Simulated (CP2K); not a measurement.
# C2H3F2Si (SMILES [H]/[C]=C\[SiH](F)F): UB3LYP/6-31G(d) (spherical functions)

What is the energy change on altering one bond length of C2H3F2Si at UB3LYP/6-31G* (spherical functions)? 

The results are computed with CP2K 2026.2.

4 further runs of the same task are left out: 1 that didn't finish, 3 set aside as unsound or not needed. Runs told in other sessions of the task aren't counted.

## Step 1: The molecule

C2H3F2Si: 8 atoms, total charge 0, spin state doublet. SMILES: `[H]/[C]=C\[SiH](F)F`. Geometry: relaxed at PBE0-D4/def2-TZVP. This is one conformer, not always the lowest.

Bond lengths: C1–C2 1.305 Å, C2–Si3 1.846 Å, Si3–F4 1.588 Å, Si3–F5 1.588 Å, C1–H6 1.082 Å, C2–H7 1.091 Å, Si3–H8 1.473 Å. Angles: C1–C2–Si3 118.6°, C2–Si3–F4 110.3°, C2–Si3–F5 110.3°, F4–Si3–F5 106.1°, C1–C2–H7 120.9°, Si3–C2–H7 120.5°, C2–C1–H6 137.0°, C2–Si3–H8 112.0°, F4–Si3–H8 109.0°, F5–Si3–H8 108.9°.

## Step 2: The energy at UB3LYP/6-31G(d) (spherical functions)

File job.inp:

```
&GLOBAL
  PROJECT job
  RUN_TYPE ENERGY
  PRINT_LEVEL MEDIUM
&END GLOBAL

&FORCE_EVAL
  METHOD QUICKSTEP
  &DFT
    BASIS_SET_FILE_NAME ./6_31gs.basis
    POTENTIAL_FILE_NAME POTENTIAL
    MULTIPLICITY 2
    UKS T
    &QS
      METHOD GAPW
      EPS_DEFAULT 1.0E-10
    &END QS
    &MGRID
      CUTOFF 280
      REL_CUTOFF 50
      NGRIDS 4
    &END MGRID
    # no periodic images
    &POISSON
      PERIODIC NONE
      POISSON_SOLVER MULTIPOLE
    &END POISSON
    # self-consistent field
    &SCF
      SCF_GUESS ATOMIC
      EPS_SCF 1.0E-06
      MAX_SCF 60
      ADDED_MOS 3
      &DIAGONALIZATION
        ALGORITHM STANDARD
      &END DIAGONALIZATION
      &MIXING
        METHOD DIRECT_P_MIXING
        ALPHA 0.4
      &END MIXING
    &END SCF
    &XC
      &XC_FUNCTIONAL
        &HYB_GGA_XC_B3LYP
        &END HYB_GGA_XC_B3LYP
      &END XC_FUNCTIONAL
      # exact exchange
      &HF
        FRACTION 0.2
        &SCREENING
          EPS_SCHWARZ 1.0E-10
        &END SCREENING
        &MEMORY
          MAX_MEMORY 1050
        &END MEMORY
      &END HF
    &END XC
    # extra output
    &PRINT
      &MOMENTS
        PERIODIC F
        REFERENCE COM
        MAX_MOMENT 1
      &END MOMENTS
      &MO ON
        ENERGIES T
        OCCUPATION_NUMBERS T
        NDIGITS 6
        &EACH
          QS_SCF 0
        &END EACH
        ADD_LAST NUMERIC
      &END MO
      &LOWDIN ON
      &END LOWDIN
      &HIRSHFELD OFF
      &END HIRSHFELD
    &END PRINT
  &END DFT
  # atoms, cell and kinds
  &SUBSYS
    # vacuum box
    &CELL
      ABC 10.7 9.4 11.2
      PERIODIC NONE
    &END CELL
    &COORD
      SCALED T
      C    0.57436916   0.60424468   0.62184375
      C    0.58310748   0.56644681   0.51001339
      Si   0.43814486   0.52809574   0.42663839
      F    0.44098598   0.37040426   0.37588839
      F    0.42716355   0.62959574   0.31380804
      H    0.50039720   0.62134043   0.68619196
      H    0.67402336   0.55762766   0.46645982
      H    0.32597664   0.54580851   0.50148661
    &END COORD
    &KIND C
      BASIS_SET 6-31Gs
      POTENTIAL ALL
      LEBEDEV_GRID 194
      RADIAL_GRID 100
    &END KIND
    &KIND Si
      BASIS_SET 6-31Gs
      POTENTIAL ALL
      LEBEDEV_GRID 194
      RADIAL_GRID 100
    &END KIND
    &KIND F
      BASIS_SET 6-31Gs
      POTENTIAL ALL
      LEBEDEV_GRID 194
      RADIAL_GRID 100
    &END KIND
    &KIND H
      BASIS_SET 6-31Gs
      POTENTIAL ALL
      LEBEDEV_GRID 194
      RADIAL_GRID 100
    &END KIND
  &END SUBSYS
&END FORCE_EVAL
```

Command:

```sh
$ OMP_NUM_THREADS=1 cp2k.psmp -i job.inp > job.out 2>&1
```

What it wrote:

```text
CP2K| version string:                                       CP2K version 2026.2
[...]
 GLOBAL| Method name                                                        CP2K
[...]
 GLOBAL| Run type                                                         ENERGY
[...]
 DFT| Spin unrestricted (spin-polarized) Kohn-Sham calculation               UKS
 DFT| Multiplicity                                                             2
[...]
 DFT| Charge                                                                   0
[...]
 FUNCTIONAL| HYB_GGA_XC_B3LYP:
[...]
 QS| Method:                                                                GAPW
[...]
 QS| Density cutoff [a.u.]:                                                140.0
[...]
 QS| Relative density cutoff [a.u.]:                                        25.0
[...]
                             - Atoms:                                          8
[...]
                             - Spherical basis functions:                     80
[...]
 Number of electrons:                                                         24
[...]
     1 P_Mix/Diag. 0.40E+00    5.3     0.25111171      -567.7864174208 -5.68E+02
[...]
    19 DIIS/Diag.  0.47E-06    2.3     0.00000033      -567.2108201131 -9.09E-12
  *** SCF run converged in    19 steps ***
[...]
  Overlap energy of the core charge distribution:               0.00001041893789
  Self energy of the core charge distribution:               -397.24410172903447
  Core Hamiltonian energy:                                   -184.13425105315679
  Hartree energy:                                              98.98148356955124
  Exchange-correlation energy:                                -14.43920442361303
  Hartree-Fock Exchange energy:                               -10.40854193475488
[...]
  Ideal and single determinant S**2 :                    0.750000       0.759181
[...]
                     Mulliken Population Analysis
 #  Atom  Element  Kind  Atomic population (alpha,beta) Net charge  Spin moment
       1     C        1         3.570401     2.580555    -0.150956     0.989847
       2     C        1         3.108583     3.239908    -0.348491    -0.131324
       3     Si       2         6.529699     6.461581     1.008720     0.068118
       4     F        3         4.692835     4.687633    -0.380468     0.005202
       5     F        3         4.693038     4.687862    -0.380900     0.005176
       6     H        4         0.415665     0.410238     0.174098     0.005427
       7     H        4         0.433252     0.377420     0.189328     0.055833
       8     H        4         0.556526     0.554804    -0.111330     0.001722
 # Total charge and spin       24.000000    23.000000     0.000000     1.000000
[...]
  Dipole moment [Debye]
    X=  0.1022761E+00 Y=  0.4646045E+00 Z=  0.1604885E+01  Total=      1.6739100
 ENERGY| Total FORCE_EVAL ( QS ) energy [hartree]           -567.210820113135128
[...]
```

Run time: 47 s. Hardware: 1 thread of Arm Neoverse V2, shared host; peak memory 0.78 GiB.

## Step 3: The distorted shape, same level

File qs.inp:

```
&GLOBAL
  PROJECT qs
  RUN_TYPE ENERGY
  PRINT_LEVEL MEDIUM
&END

&FORCE_EVAL
  METHOD QS
  &DFT
    BASIS_SET_FILE_NAME ./6_31gs.basis
    POTENTIAL_FILE_NAME POTENTIAL
    MULTIPLICITY 2
    UKS T
    &QS
      METHOD GAPW
      EPS_DEFAULT 1.0E-10
    &END
    # plane-wave cutoff in Ry
    &MGRID
      CUTOFF 280
      REL_CUTOFF 50
      NGRIDS 4
    &END
    # no periodic images
    &POISSON
      PERIODIC NONE
      POISSON_SOLVER MULTIPOLE
    &END
    # SCF settings
    &SCF
      SCF_GUESS ATOMIC
      EPS_SCF 1.0E-07
      MAX_SCF 60
      ADDED_MOS 3
      &DIAGONALIZATION
        ALGORITHM STANDARD
      &END
      &MIXING
        METHOD DIRECT_P_MIXING
        ALPHA 0.4
      &END
    &END
    # exchange and correlation
    &XC
      &XC_FUNCTIONAL
        &HYB_GGA_XC_B3LYP
        &END
      &END
      # exact exchange
      &HF
        FRACTION 0.2
        &SCREENING
          EPS_SCHWARZ 1.0E-10
        &END
        &MEMORY
          MAX_MEMORY 1050
        &END
      &END
    &END
    &PRINT
      &MOMENTS
        PERIODIC F
        REFERENCE COM
        MAX_MOMENT 1
      &END
      &MO ON
        ENERGIES T
        OCCUPATION_NUMBERS T
        NDIGITS 6
        &EACH
          QS_SCF 0
        &END
        ADD_LAST NUMERIC
      &END
      &LOWDIN ON
      &END
      &HIRSHFELD OFF
      &END
    &END
  &END
  # atoms, cell and kinds
  &SUBSYS
    # box in angstrom
    &CELL
      ABC 10.7 10.2 11.2
      PERIODIC NONE
    &END
    &COORD
      C      0.839999     1.216296     1.778618
      C      0.933499     0.860996     0.526118
      Si    -0.617601     0.500496    -0.407682
      F     -0.572000    -1.723000    -1.260300
      F     -0.735101     1.454596    -1.671382
      H      0.048499     1.376996     2.499318
      H      1.906299     0.778096     0.038318
      H     -1.817801     0.666996     0.430618
    &END
    &TOPOLOGY
      &CENTER_COORDINATES
      &END
    &END
    &KIND C
      BASIS_SET 6-31Gs
      POTENTIAL ALL
      LEBEDEV_GRID 194
      RADIAL_GRID 100
    &END
    &KIND Si
      BASIS_SET 6-31Gs
      POTENTIAL ALL
      LEBEDEV_GRID 194
      RADIAL_GRID 100
    &END
    &KIND F
      BASIS_SET 6-31Gs
      POTENTIAL ALL
      LEBEDEV_GRID 194
      RADIAL_GRID 100
    &END
    &KIND H
      BASIS_SET 6-31Gs
      POTENTIAL ALL
      LEBEDEV_GRID 194
      RADIAL_GRID 100
    &END
  &END
&END
```

Command:

```sh
$ OMP_NUM_THREADS=1 cp2k.psmp -i qs.inp > qs.out 2>&1
```

What it wrote:

```text
CP2K| version string:                                       CP2K version 2026.2
[...]
 GLOBAL| Method name                                                        CP2K
[...]
 GLOBAL| Run type                                                         ENERGY
[...]
 DFT| Spin unrestricted (spin-polarized) Kohn-Sham calculation               UKS
 DFT| Multiplicity                                                             2
[...]
 DFT| Charge                                                                   0
[...]
 FUNCTIONAL| HYB_GGA_XC_B3LYP:
[...]
 QS| Method:                                                                GAPW
[...]
 QS| Density cutoff [a.u.]:                                                140.0
[...]
 QS| Relative density cutoff [a.u.]:                                        25.0
[...]
                             - Atoms:                                          8
[...]
                             - Spherical basis functions:                     80
[...]
 Number of electrons:                                                         24
[...]
     1 P_Mix/Diag. 0.40E+00    5.3     0.23410231      -567.4326251652 -5.67E+02
[...]
    32 DIIS/Diag.  0.34E-06    2.4     0.00000009      -567.0888859165 -5.68E-13
  *** SCF run converged in    32 steps ***
[...]
  Overlap energy of the core charge distribution:               0.00001037649436
  Self energy of the core charge distribution:               -397.24410172903447
  Core Hamiltonian energy:                                   -184.58099510569997
  Hartree energy:                                              99.57062074549901
  Exchange-correlation energy:                                -14.37089914972027
  Hartree-Fock Exchange energy:                               -10.36949347184485
[...]
  Ideal and single determinant S**2 :                    0.750000       0.761478
[...]
                     Mulliken Population Analysis
 #  Atom  Element  Kind  Atomic population (alpha,beta) Net charge  Spin moment
       1     C        1         3.548196     2.575778    -0.123974     0.972418
       2     C        1         3.092645     3.238381    -0.331026    -0.145736
       3     Si       2         6.565339     6.515899     0.918762     0.049441
       4     F        3         4.753269     4.697164    -0.450433     0.056105
       5     F        3         4.679900     4.674592    -0.354492     0.005308
       6     H        4         0.407293     0.403410     0.189297     0.003883
       7     H        4         0.420541     0.366489     0.212970     0.054053
       8     H        4         0.532816     0.528288    -0.061104     0.004528
 # Total charge and spin       24.000000    23.000000    -0.000000     1.000000
[...]
  Dipole moment [Debye]
    X=  0.3666779E+00 Y=  0.3507063E+01 Z=  0.3222122E+01  Total=      4.7766109
 ENERGY| Total FORCE_EVAL ( QS ) energy [hartree]           -567.088885916462687
[...]
```

It took 81 s on 1 thread of Arm Neoverse V2, shared host; peak memory 0.84 GiB.

## Step 4: Summary of results

At UB3LYP/6-31G* (spherical functions):

```
                                                          quantity          value
                                         first shape: total energy  -567.21082 Eh
                                        first shape: dipole moment         1.67 D
                   first shape: HOMO energy (highest over α and β)       -6.52 eV
                    first shape: LUMO energy (lowest over α and β)       -2.35 eV
                                                 first shape: ⟨S²⟩          0.759
                                     distorted shape: total energy  -567.08889 Eh
                                    distorted shape: dipole moment         4.78 D
               distorted shape: HOMO energy (highest over α and β)       -7.26 eV
                distorted shape: LUMO energy (lowest over α and β)       -3.41 eV
                                             distorted shape: ⟨S²⟩          0.761
energy change with the Si3–F4 bond stretched from 1.588 to 2.382 Å       3.318 eV
```

In words: With the Si3–F4 bond stretched from 1.588 to 2.382 Å the energy rises by 3.32 eV (320 kJ/mol). The first shape isn't relaxed at this level, so the change isn't measured from a minimum.
